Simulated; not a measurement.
# Ta2Ag: what a guessed cell relaxes into, part 2 of 3

Where does this trial cell of Ta2Ag go when cell and atoms are let free?

DFT PBE, scalar-relativistic, plane waves, PAW. The steps go on from the part before.

## 3. Rough relaxation on the coarse mesh

input.yaml

```yaml
crystal:
  lattice:
    - [0.0, 2.92205616, 2.92205616]
    - [2.92205616, 0.0, 2.92205616]
    - [2.92205616, 2.92205616, 0.0]
  atoms:
    - { symbol: Ta, position: [0.25, 0.25, 0.25] }
    - { symbol: Ta, position: [0.5, 0.5, 0.5] }
    - { symbol: Ag, position: [0.0, 0.0, 0.0] }
basis:
  ecutwfc: 420
kpoints:
  mp_grid: { grid: [6, 6, 6] }
hamiltonian:
  xc: pbe
scf:
  occupations: { method: gaussian, width: 0.1 }
  lower_state_search: "off"
output:
  forces: true
  stress: true
  eigenvalues: true
relax:
  adjacent_minimum: "off"
  f_tol: 0.04
  max_steps: 70
  cell: { stress_tol: 0.4 }
```

The run is started by

```bash
dft run input.yaml --threads 1 --pin off --max-ram 2560MiB --backend cpu --events-out ev --progress --plain --runs-dir out
```

The log of the run:

```text
Warning: RAYON_NUM_THREADS=1 ignored (pool sized by the plan → 1); use --threads N
Engine: dft, aarch64-unknown-linux-gnu
Pseudopotentials: kind: paw
Pseudopotential: Ta, paw, valence charge 13, recommended cutoff 420 eV (normal), Ta.paw
Pseudopotential: Ag, paw, valence charge 19, recommended cutoff 420 eV (normal), Ag.paw
Functional definition: PBE
  parameter kappa = 0.804
  parameter beta = 0.06672455060314922
  exchange = pbe_x(kappa = kappa, mu = beta*pi^2/3)
  correlation = pbe_c(beta = beta)
Crystal: 3 atoms, lattice volume = 49.899 Å³
Basis set: ecut = 420 eV, 941 PW (Γ), exchange–correlation on 60×60×60 points (8 copies of the dense FFT grid, shifted against one another)
Bands: 27, of which v1, the nominal top of the filled ones, is band 23 counted from 1 (22 counted from 0)
Symmetry: 24 space group operations
Space group: F-43m (ITA 216), of the structure as read, at distance tolerance 3.7e-5 Å
k-points: 16 of 216 (time reversal used)
Non-local potential: Ta, projectors of the file, l = 0: 3, l = 1: 2, l = 2: 2, l = 3: 1
Non-local potential: Ag, projectors of the file, l = 0: 3, l = 1: 2, l = 2: 2, l = 3: 1
PAW form: soft (Blöchl's): semilocal exchange-correlation on the pseudo side does not see the compensation charge
PAW one-centre angular grid: Ta, 590 points (default); XC on 64 Gauss nodes
PAW one-centre angular grid: Ag, 590 points (default); XC on 64 Gauss nodes
Initial density: superposition of atomic densities (neutral atoms: chi_scale 0, normalization atom), corrected by the library's trained network
Initial wavefunctions: pseudopotential atomic-orbital guess
Functional: x = pbe(κ = 0.804, μ = 0.2195149727645171), c = pbe(β = 0.06672455060314922)
SCF iter   1: F=—  HF=-27448.942331 eV  |F-HF|=—  |Δ(HF+E_count)|=         —  Δρ=7.19e-3  dr2=2.44e-2  ethr=1.77e-3  ⟨swp⟩=5.6  Hψ=1615  notcnv=0
preconditioner: auto → Kerker (q_TF=auto, 2.682 Å⁻¹)  [metal: Δε(μ)=0.051 eV  Ē_g=6.343 eV  σ=0.100 eV  W_gap=0.28  n_scr=14 (ndim 8)  ℏωp=24.1 eV  f_vac=0.004  D(μ)=5.32/eV (n_scr^D=64)]
SCF iter   2: F=—  HF=-27448.938910 eV  |F-HF|=—  |Δ(HF+E_count)|=   3.42e-3  Δρ=3.37e-3  dr2=5.46e-3  ethr=5.42e-5  ⟨swp⟩=2.0  Hψ=650  notcnv=0
SCF iter   3: F=—  HF=-27448.938280 eV  |F-HF|=—  |Δ(HF+E_count)|=   6.30e-4  Δρ=1.41e-3  dr2=1.36e-3  ethr=1.21e-5  ⟨swp⟩=2.0  Hψ=482  notcnv=0
SCF iter   4: F=—  HF=-27448.938145 eV  |F-HF|=—  |Δ(HF+E_count)|=   1.35e-4  Δρ=4.92e-4  dr2=1.74e-4  ethr=3.01e-6  ⟨swp⟩=2.0  Hψ=593  notcnv=0
SCF iter   5: F=—  HF=-27448.938151 eV  |F-HF|=—  |Δ(HF+E_count)|=   5.65e-6  Δρ=2.33e-4  dr2=5.14e-5  ethr=3.86e-7  ⟨swp⟩=2.0  Hψ=510  notcnv=0
SCF iter   6: F=—  HF=-27448.938155 eV  |F-HF|=—  |Δ(HF+E_count)|=   4.43e-6  Δρ=5.78e-5  dr2=1.39e-6  ethr=1.14e-7  ⟨swp⟩=2.0  Hψ=550  notcnv=0
SCF iter   7: F=-27448.938156 eV  HF=-27448.938156 eV  |F-HF|=2.54e-8  |Δ(HF+E_count)|=   3.54e-7  Δρ=1.15e-5  dr2=6.42e-8  ethr=2.22e-10  ⟨swp⟩=4.3  Hψ=1889  notcnv=0
SCF 1 converged in 7 iterations: F = -27448.938156 eV  dr2 = 6.42e-8
relax step   1: F+E_penalty+E_count = -27448.93815557 eV  Δ(F+E_penalty+E_count) = +0.000e0 eV  max|allowed force component| = 1.742e-16 eV/Å  Δτ_max = 0.0000 Å  P = +55.464 GPa  Ω = 49.899 Å³  (7 SCF iters, dr2 threshold 1.00e-7 eV, accepted)
Crystal: 3 atoms, lattice volume = 57.559 Å³
Basis set: ecut = 420 eV, 1139 PW (Γ), exchange–correlation on 60×60×60 points (8 copies of the dense FFT grid, shifted against one another)
Initial density: handed on by an earlier stage of this run
Initial wavefunctions: those handed on with the density
iter 1 solved again at ethr=3.00e-3 eV; its pass at ethr=3.10e-3 eV (dr2=1.35e0 eV) is discarded
SCF iter   1: F=—  HF=-27450.963375 eV  |F-HF|=—  |Δ(HF+E_count)|=         —  Δρ=3.39e-2  dr2=1.35e0  ethr=3.00e-3  ⟨swp⟩=1.0  Hψ=2580  notcnv=0
preconditioner: auto → LDOS  [metal: Δε(μ)=0.070 eV  Ē_g=6.121 eV  σ=0.100 eV  W_gap=0.38  n_scr=14 (ndim 8)  ℏωp=22.4 eV  f_vac=0.010  D(μ)=4.44/eV (n_scr^D=58)  β→1.0]
SCF iter   2: F=—  HF=-27450.675909 eV  |F-HF|=—  |Δ(HF+E_count)|=   2.87e-1  Δρ=1.57e-2  dr2=1.06e-1  ethr=3.00e-3  ⟨swp⟩=2.1  Hψ=675  notcnv=0
preconditioner: auto → Kerker (q_TF=auto, 2.619 Å⁻¹)  [metal: Δε(μ)=0.031 eV  Ē_g=5.584 eV  σ=0.100 eV  W_gap=0.17  n_scr=14 (ndim 8)  ℏωp=22.4 eV  f_vac=0.004  D(μ)=4.70/eV (n_scr^D=58)  β→0.5]
SCF iter   3: F=—  HF=-27450.652687 eV  |F-HF|=—  |Δ(HF+E_count)|=   2.32e-2  Δρ=4.66e-3  dr2=2.95e-2  ethr=2.36e-4  ⟨swp⟩=2.0  Hψ=925  notcnv=0  defer=1
SCF iter   4: F=—  HF=-27450.647378 eV  |F-HF|=—  |Δ(HF+E_count)|=   5.31e-3  Δρ=1.92e-3  dr2=4.99e-3  ethr=6.56e-5  ⟨swp⟩=2.1  Hψ=498  notcnv=0  defer=1
SCF iter   5: F=—  HF=-27450.646205 eV  |F-HF|=—  |Δ(HF+E_count)|=   1.17e-3  Δρ=5.09e-4  dr2=2.83e-4  ethr=1.11e-5  ⟨swp⟩=2.0  Hψ=548  notcnv=0  defer=1
SCF iter   6: F=—  HF=-27450.646132 eV  |F-HF|=—  |Δ(HF+E_count)|=   7.27e-5  Δρ=9.91e-5  dr2=7.12e-6  ethr=6.29e-7  ⟨swp⟩=2.0  Hψ=592  notcnv=0  defer=1
SCF iter   7: F=—  HF=-27450.646134 eV  |F-HF|=—  |Δ(HF+E_count)|=   1.65e-6  Δρ=2.82e-5  dr2=8.68e-7  ethr=1.58e-8  ⟨swp⟩=2.1  Hψ=555  notcnv=0  defer=1
SCF iter   8: F=-27450.646134 eV  HF=-27450.646134 eV  |F-HF|=4.70e-9  |Δ(HF+E_count)|=   2.14e-7  Δρ=7.62e-6  dr2=5.66e-8  ethr=6.67e-10  ⟨swp⟩=6.9  Hψ=1748  notcnv=0
SCF 2 converged in 8 iterations: F = -27450.646134 eV  dr2 = 5.66e-8
relax step   2: F+E_penalty+E_count = -27450.64613376 eV  Δ(F+E_penalty+E_count) = -1.708e0 eV  max|allowed force component| = 8.524e-17 eV/Å  Δτ_max = 0.0000 Å  P = +19.796 GPa  Ω = 57.559 Å³  energy of the carried Pulay correction = -3.602e-3 eV  (8 SCF iters, dr2 threshold 3.00e-7 eV, accepted)
Crystal: 3 atoms, lattice volume = 62.903 Å³
Basis set: ecut = 420 eV, 1243 PW (Γ), exchange–correlation on 60×60×60 points (8 copies of the dense FFT grid, shifted against one another)
iter 1 solved again at ethr=1.01e-3 eV; its pass at ethr=3.10e-3 eV (dr2=4.56e-1 eV) is discarded
SCF iter   1: F=—  HF=-27451.147265 eV  |F-HF|=—  |Δ(HF+E_count)|=         —  Δρ=1.89e-2  dr2=4.54e-1  ethr=1.01e-3  ⟨swp⟩=1.0  Hψ=2209  notcnv=0
preconditioner: auto → LDOS  [metal: Δε(μ)=0.013 eV  Ē_g=5.458 eV  σ=0.100 eV  W_gap=0.08  n_scr=14 (ndim 8)  ℏωp=21.5 eV  f_vac=0.013  D(μ)=5.68/eV (n_scr^D=64)  β→1.0]
SCF iter   2: F=—  HF=-27451.055026 eV  |F-HF|=—  |Δ(HF+E_count)|=   9.22e-2  Δρ=7.01e-3  dr2=3.17e-2  ethr=1.01e-3  ⟨swp⟩=2.0  Hψ=668  notcnv=0
preconditioner: auto → Kerker (q_TF=auto, 2.580 Å⁻¹)  [metal: Δε(μ)=0.026 eV  Ē_g=5.185 eV  σ=0.100 eV  W_gap=0.15  n_scr=14 (ndim 8)  ℏωp=21.5 eV  f_vac=0.009  D(μ)=5.72/eV (n_scr^D=64)  β→0.5]
SCF iter   3: F=—  HF=-27451.047008 eV  |F-HF|=—  |Δ(HF+E_count)|=   8.02e-3  Δρ=2.42e-3  dr2=8.91e-3  ethr=7.05e-5  ⟨swp⟩=2.0  Hψ=792  notcnv=0
SCF iter   4: F=—  HF=-27451.045108 eV  |F-HF|=—  |Δ(HF+E_count)|=   1.90e-3  Δρ=7.36e-4  dr2=2.40e-4  ethr=1.98e-5  ⟨swp⟩=2.0  Hψ=573  notcnv=0
SCF iter   5: F=—  HF=-27451.045140 eV  |F-HF|=—  |Δ(HF+E_count)|=   3.26e-5  Δρ=1.52e-4  dr2=2.92e-5  ethr=5.32e-7  ⟨swp⟩=2.0  Hψ=599  notcnv=0
SCF iter   6: F=—  HF=-27451.045138 eV  |F-HF|=—  |Δ(HF+E_count)|=   2.26e-6  Δρ=6.10e-5  dr2=2.50e-6  ethr=6.50e-8  ⟨swp⟩=2.0  Hψ=538  notcnv=0
SCF iter   7: F=-27451.045139 eV  HF=-27451.045139 eV  |F-HF|=2.75e-8  |Δ(HF+E_count)|=   5.21e-7  Δρ=1.28e-5  dr2=1.03e-7  ethr=6.67e-10  ⟨swp⟩=6.3  Hψ=1804  notcnv=0
SCF 3 converged in 7 iterations: F = -27451.045139 eV  dr2 = 1.03e-7
relax step   3: F+E_penalty+E_count = -27451.04513853 eV  Δ(F+E_penalty+E_count) = -3.990e-1 eV  max|allowed force component| = 1.203e-16 eV/Å  Δτ_max = 0.0000 Å  P = +5.286 GPa  Ω = 62.903 Å³  energy of the carried Pulay correction = -5.828e-3 eV  (7 SCF iters, dr2 threshold 3.00e-7 eV, accepted)
Crystal: 3 atoms, lattice volume = 65.104 Å³
iter 1 solved again at ethr=1.42e-4 eV; its pass at ethr=3.10e-3 eV (dr2=6.39e-2 eV) is discarded
SCF iter   1: F=—  HF=-27451.099466 eV  |F-HF|=—  |Δ(HF+E_count)|=         —  Δρ=7.05e-3  dr2=6.44e-2  ethr=1.42e-4  ⟨swp⟩=1.0  Hψ=2151  notcnv=0
preconditioner: auto → LDOS  [metal: Δε(μ)=0.037 eV  Ē_g=5.108 eV  σ=0.100 eV  W_gap=0.20  n_scr=14 (ndim 8)  ℏωp=21.1 eV  f_vac=0.012  D(μ)=5.94/eV (n_scr^D=64)  β→1.0]
SCF iter   2: F=—  HF=-27451.087073 eV  |F-HF|=—  |Δ(HF+E_count)|=   1.24e-2  Δρ=2.35e-3  dr2=4.53e-3  ethr=1.42e-4  ⟨swp⟩=2.0  Hψ=559  notcnv=0
preconditioner: auto → Kerker (q_TF=auto, 2.565 Å⁻¹)  [metal: Δε(μ)=0.049 eV  Ē_g=5.014 eV  σ=0.100 eV  W_gap=0.27  n_scr=14 (ndim 8)  ℏωp=21.1 eV  f_vac=0.010  D(μ)=5.96/eV (n_scr^D=64)  β→0.5]
SCF iter   3: F=—  HF=-27451.085913 eV  |F-HF|=—  |Δ(HF+E_count)|=   1.16e-3  Δρ=8.51e-4  dr2=1.16e-3  ethr=1.01e-5  ⟨swp⟩=2.0  Hψ=714  notcnv=0
SCF iter   4: F=—  HF=-27451.085672 eV  |F-HF|=—  |Δ(HF+E_count)|=   2.40e-4  Δρ=2.52e-4  dr2=2.90e-5  ethr=2.58e-6  ⟨swp⟩=2.0  Hψ=576  notcnv=0
SCF iter   5: F=—  HF=-27451.085661 eV  |F-HF|=—  |Δ(HF+E_count)|=   1.18e-5  Δρ=5.69e-5  dr2=4.52e-6  ethr=6.45e-8  ⟨swp⟩=2.0  Hψ=597  notcnv=0
SCF iter   6: F=—  HF=-27451.085660 eV  |F-HF|=—  |Δ(HF+E_count)|=   3.50e-7  Δρ=2.32e-5  dr2=4.23e-7  ethr=1.00e-8  ⟨swp⟩=2.0  Hψ=550  notcnv=0
SCF iter   7: F=-27451.085660 eV  HF=-27451.085660 eV  |F-HF|=2.38e-9  |Δ(HF+E_count)|=   4.48e-8  Δρ=5.08e-6  dr2=1.56e-8  ethr=6.67e-10  ⟨swp⟩=4.4  Hψ=1495  notcnv=0
SCF 4 converged in 7 iterations: F = -27451.085660 eV  dr2 = 1.56e-8
relax step   4: F+E_penalty+E_count = -27451.08566028 eV  Δ(F+E_penalty+E_count) = -4.052e-2 eV  max|allowed force component| = 1.068e-16 eV/Å  Δτ_max = 0.0000 Å  P = +0.861 GPa  Ω = 65.104 Å³  energy of the carried Pulay correction = -6.686e-3 eV  (7 SCF iters, dr2 threshold 3.00e-7 eV, accepted)
Crystal: 3 atoms, lattice volume = 65.580 Å³
iter 1 solved again at ethr=5.45e-6 eV; its pass at ethr=3.10e-3 eV (dr2=2.45e-3 eV) is discarded
SCF iter   1: F=—  HF=-27451.087334 eV  |F-HF|=—  |Δ(HF+E_count)|=         —  Δρ=1.48e-3  dr2=2.85e-3  ethr=5.45e-6  ⟨swp⟩=2.4  Hψ=2084  notcnv=0
preconditioner: auto → LDOS  [metal: Δε(μ)=0.047 eV  Ē_g=4.988 eV  σ=0.100 eV  W_gap=0.26  n_scr=14 (ndim 8)  ℏωp=21.0 eV  f_vac=0.011  D(μ)=6.01/eV (n_scr^D=64)  β→1.0]
SCF iter   2: F=—  HF=-27451.086809 eV  |F-HF|=—  |Δ(HF+E_count)|=   5.25e-4  Δρ=4.81e-4  dr2=2.06e-4  ethr=5.45e-6  ⟨swp⟩=2.0  Hψ=556  notcnv=0
SCF iter   3: F=—  HF=-27451.086784 eV  |F-HF|=—  |Δ(HF+E_count)|=   2.45e-5  Δρ=5.48e-4  dr2=1.67e-4  ethr=4.58e-7  ⟨swp⟩=2.0  Hψ=795  notcnv=0
SCF iter   4: F=—  HF=-27451.086747 eV  |F-HF|=—  |Δ(HF+E_count)|=   3.76e-5  Δρ=4.36e-5  dr2=1.38e-6  ethr=3.71e-7  ⟨swp⟩=2.0  Hψ=671  notcnv=0
SCF iter   5: F=-27451.086747 eV  HF=-27451.086747 eV  |F-HF|=5.24e-8  |Δ(HF+E_count)|=   1.92e-7  Δρ=1.02e-5  dr2=8.10e-8  ethr=6.67e-10  ⟨swp⟩=6.5  Hψ=1750  notcnv=0
SCF 5 converged in 5 iterations: F = -27451.086747 eV  dr2 = 8.10e-8
relax step   5: F+E_penalty+E_count = -27451.08674702 eV  Δ(F+E_penalty+E_count) = -1.087e-3 eV  max|allowed force component| = 9.753e-17 eV/Å  Δτ_max = 0.0000 Å  P = -0.003 GPa  Ω = 65.580 Å³  energy of the carried Pulay correction = -6.867e-3 eV  (5 SCF iters, dr2 threshold 3.00e-7 eV, accepted)
Basis set: ecut = 420 eV, 1243 PW (Γ), exchange–correlation on 64×64×64 points (8 copies of the dense FFT grid, shifted against one another)
Initial wavefunctions: pseudopotential atomic-orbital guess (no wavefunctions were taken with the density)
iter 1 solved again at ethr=2.70e-7 eV; its pass at ethr=3.10e-3 eV (dr2=1.22e-4 eV) is discarded
SCF iter   1: F=—  HF=-27451.097208 eV  |F-HF|=—  |Δ(HF+E_count)|=         —  Δρ=9.92e-4  dr2=4.71e-5  ethr=2.70e-7  ⟨swp⟩=3.4  Hψ=2676  notcnv=0
preconditioner: auto → LDOS  [metal: Δε(μ)=0.053 eV  Ē_g=4.964 eV  σ=0.100 eV  W_gap=0.29  n_scr=14 (ndim 8)  ℏωp=21.0 eV  f_vac=0.011  D(μ)=6.01/eV (n_scr^D=64)  β→1.0]
SCF iter   2: F=—  HF=-27451.098885 eV  |F-HF|=—  |Δ(HF+E_count)|=   1.68e-3  Δρ=2.08e-4  dr2=2.28e-5  ethr=1.05e-7  ⟨swp⟩=2.0  Hψ=793  notcnv=0
preconditioner: auto → Kerker (q_TF=auto, 2.562 Å⁻¹)  [metal: Δε(μ)=0.053 eV  Ē_g=4.963 eV  σ=0.100 eV  W_gap=0.29  n_scr=14 (ndim 8)  ℏωp=21.0 eV  f_vac=0.010  D(μ)=6.01/eV (n_scr^D=64)  β→0.5]
SCF iter   3: F=—  HF=-27451.098872 eV  |F-HF|=—  |Δ(HF+E_count)|=   1.33e-5  Δρ=8.69e-5  dr2=1.66e-6  ethr=5.06e-8  ⟨swp⟩=2.1  Hψ=708  notcnv=0
SCF iter   4: F=—  HF=-27451.098874 eV  |F-HF|=—  |Δ(HF+E_count)|=   2.11e-6  Δρ=2.40e-5  dr2=2.17e-7  ethr=3.70e-9  ⟨swp⟩=2.6  Hψ=694  notcnv=0
SCF iter   5: F=—  HF=-27451.098874 eV  |F-HF|=—  |Δ(HF+E_count)|=   5.69e-7  Δρ=5.58e-6  dr2=3.89e-8  ethr=4.82e-10  ⟨swp⟩=2.0  Hψ=562  notcnv=0
SCF iter   6: F=—  HF=-27451.098874 eV  |F-HF|=—  |Δ(HF+E_count)|=   2.87e-9  Δρ=1.88e-6  dr2=3.84e-9  ethr=8.64e-11  ⟨swp⟩=2.0  Hψ=511  notcnv=0
SCF iter   7: F=-27451.098874 eV  HF=-27451.098874 eV  |F-HF|=1.31e-10  |Δ(HF+E_count)|=   1.51e-9  Δρ=6.71e-7  dr2=5.58e-10  ethr=4.27e-12  ⟨swp⟩=4.4  Hψ=1395  notcnv=0
SCF 6 converged in 7 iterations: F = -27451.098874 eV  dr2 = 5.58e-10
relax step   6: F+E_penalty+E_count = -27451.09887437 eV  Δ(F+E_penalty+E_count) = -1.213e-2 eV  max|allowed force component| = 9.213e-17 eV/Å  Δτ_max = 0.0000 Å  P = +0.201 GPa  Ω = 65.580 Å³  stress off target by 2.01e-1 GPa  SCF on the basis re-selected at this cell (its energy is not comparable with the rows above)  (7 SCF iters)
basis re-selected at this cell: Δ(F+E_penalty+E_count) = -1.213e-2 eV, ΔP = +0.204 GPa vs the last step (what re-selecting the basis moved, of the pressure what is left beyond the Pulay correction that the steps carried, after the strain that the cell walked since its last selection, with what the two solves' SCF thresholds leave and, on support functions, any second-order correction that the steps lacked; it is no measure of the basis error at this ecutwfc). The dense FFT grid was sized anew with the basis: this SCF ran on 32×32×32 points, the steps before it on 30×30×30, so part of this shift can come from that change (see relax.cell in the input reference). This SCF's stress stands 2.01e-1 GPa from its target on what of the cell is left free (relax.cell.stress_tol is 4.00e-1 GPa) and its largest allowed force component is 9.21e-17 eV/Å (relax.f_tol is 4.00e-2 eV/Å): within both
SCF converged after 7 iterations
Free energy (F): -27451.098874 eV
Harris-Foulkes:  -27451.098874 eV  (|F-HF|=1.31e-10)
Internal energy: -27451.068808 eV  (E = F + TS)
E sigma→0 (E₀):  -27451.083841 eV
Entropy (-TS):   -0.030066 eV (-10.022 meV/atom)
Fermi energy:    14.176119 eV
--- Per-component energies (eV) ---
  E_band       = -629.428902
  E_kinetic    = 1252.974013
  E_local      = -4362.819111  (includes V_loc(G=0)·N_el)
  E_nonlocal   = 108.469773
  E_hartree    = 1821.424704
  E_xc         = -618.817644
  E_vxc        = -639.128815  (∫ρ·V_xc dr)
  E_paw        = -20691.886424  (= ΣΔE_a)
  E_vpaw       = -631.775590  (= ΣTr[D̂ρ^β])
  E_aug_tail   = 0.000610  (compensation charges beyond the density's cutoff)
  E_ewald      = -4960.414729
  E_smearing   = -0.030066  (= −TS)
  E_closure    = 0.000000  (closes the sum)
  Σ components = -27451.098874   (vs F -27451.098874, Δ=0.00e0)
--- Forces (eV/Å), atoms counted from 1 ---
  atom   1  Ta    -0.00000000     0.00000000     0.00000000
  atom   2  Ta     0.00000000     0.00000000     0.00000000
  atom   3  Ag     0.00000000    -0.00000000    -0.00000000
  max |Σ_I F_I| component: 3.50e-17 eV/Å
--- Stress (GPa, compression-positive) ---
        0.201041       0.000000       0.000000
        0.000000       0.201041      -0.000000
        0.000000      -0.000000       0.201041
  P = ⅓ Tr σ = 0.2010 GPa (2.010 kbar)
--- Band table (eV; the first three rows and the last of 16) ---
  k-point 0: bands = ["-78.2849", "-53.4124", "-53.1628", "-41.7253", "-41.7253", "-41.7253", "-20.1050", "-20.1050", "-20.1050", "-19.5507", "-19.5507", "-19.5507", "7.2074", "8.9083", "8.9083", "9.2591", "9.2591", "9.2591", "13.3199", "13.3199", "13.3199", "14.2029", "14.2029", "15.6958", "15.6958", "15.6958", "18.9005"]
  k-point 1: bands = ["-78.2849", "-53.4084", "-53.1671", "-41.7254", "-41.7254", "-41.7253", "-20.1199", "-20.1199", "-20.1020", "-19.5561", "-19.5351", "-19.5351", "7.5926", "8.9873", "8.9873", "9.2346", "9.2861", "9.2861", "13.0175", "13.0175", "13.2194", "14.4651", "14.4651", "14.7603", "15.6666", "15.6666", "18.8018"]
  k-point 2: bands = ["-78.2849", "-53.3997", "-53.1760", "-41.7254", "-41.7254", "-41.7252", "-20.1476", "-20.1476", "-20.0969", "-19.5656", "-19.5062", "-19.5062", "8.5281", "9.1602", "9.1602", "9.3319", "9.3319", "9.3397", "12.3527", "12.7901", "12.7901", "13.8046", "14.1436", "14.1436", "16.2331", "16.2331", "18.4551"]
  k-point 15: bands = ["-78.2849", "-53.3887", "-53.1875", "-41.7256", "-41.7256", "-41.7248", "-20.2182", "-20.2168", "-19.9078", "-19.7575", "-19.4356", "-19.4349", "8.8237", "8.8984", "9.2195", "9.3046", "9.4269", "10.6584", "11.8747", "12.7035", "13.1711", "14.0741", "14.2171", "14.6457", "14.9278", "16.9389", "17.4624"]
--- Relaxed structure (5 steps of the walk, 5 accepted, 1 SCFs on fresh bases) ---
  F+E_penalty+E_count = -27451.09887437 eV   max|allowed force component| = 9.213e-17 eV/Å   (the final SCF, on the basis selected at the relaxed cell)
  cell:  # Å, volume = 65.5802 Å³
    - [1.0997403468223438e-33, 3.2007193914233034, 3.2007193914233034]
    - [3.2007193914233034, 2.2982196705476197e-33, 3.2007193914233034]
    - [3.2007193914233034, 3.2007193914233034, -1.2494330862553673e-33]
  atoms:
    - { symbol: Ta, position: [0.25, 0.25, 0.25] }
    - { symbol: Ta, position: [0.5, 0.5, 0.5] }
    - { symbol: Ag, position: [-3.925426656667603e-34, 3.5695579231816315e-34, -1.720413636000507e-34] }
```

Wall time 16 s (1 thread of Arm Neoverse V1, shared host); peak memory 0.34 GiB.

The steps of the relaxation:

| step | E - E(step 1) (eV/cell) | largest force component (eV/Å) | pressure (GPa) | volume (Å³) |
| --- | --- | --- | --- | --- |
| 1 | 0.0000 | 0.0000 | 55.46 | 49.90 |
| 2 | -1.7080 | 0.0000 | 19.80 | 57.56 |
| 3 | -2.1070 | 0.0000 | 5.29 | 62.90 |
| 4 | -2.1475 | 0.0000 | 0.86 | 65.10 |
| 5 | -2.1486 | 0.0000 | 0.00 | 65.58 |
| 6 | -2.1607 | 0.0000 | 0.20 | 65.58 |

Step 1 is the start. Step 6 repeats the geometry before it on a plane-wave basis chosen anew for that cell, so its energy need not be comparable with the rows above.

Lengths and angles in the start's conventional setting:

|  | before | after | change |
| --- | --- | --- | --- |
| a (Å) | 5.844 | 6.401 | +9.5 % |
| b (Å) | 5.844 | 6.401 | +9.5 % |
| c (Å) | 5.844 | 6.401 | +9.5 % |
| volume (Å³/atom) | 16.63 | 21.86 | +31.4 % |
| shortest distance (Å) | 2.531 | 2.772 | +9.5 % |
| space group (0.01 Å) | F-43m | F-43m | same |

Forces and stress were held to the start's 24 operations: a distortion of lower symmetry was not tested.

(Part 2 of 3 ends here.)
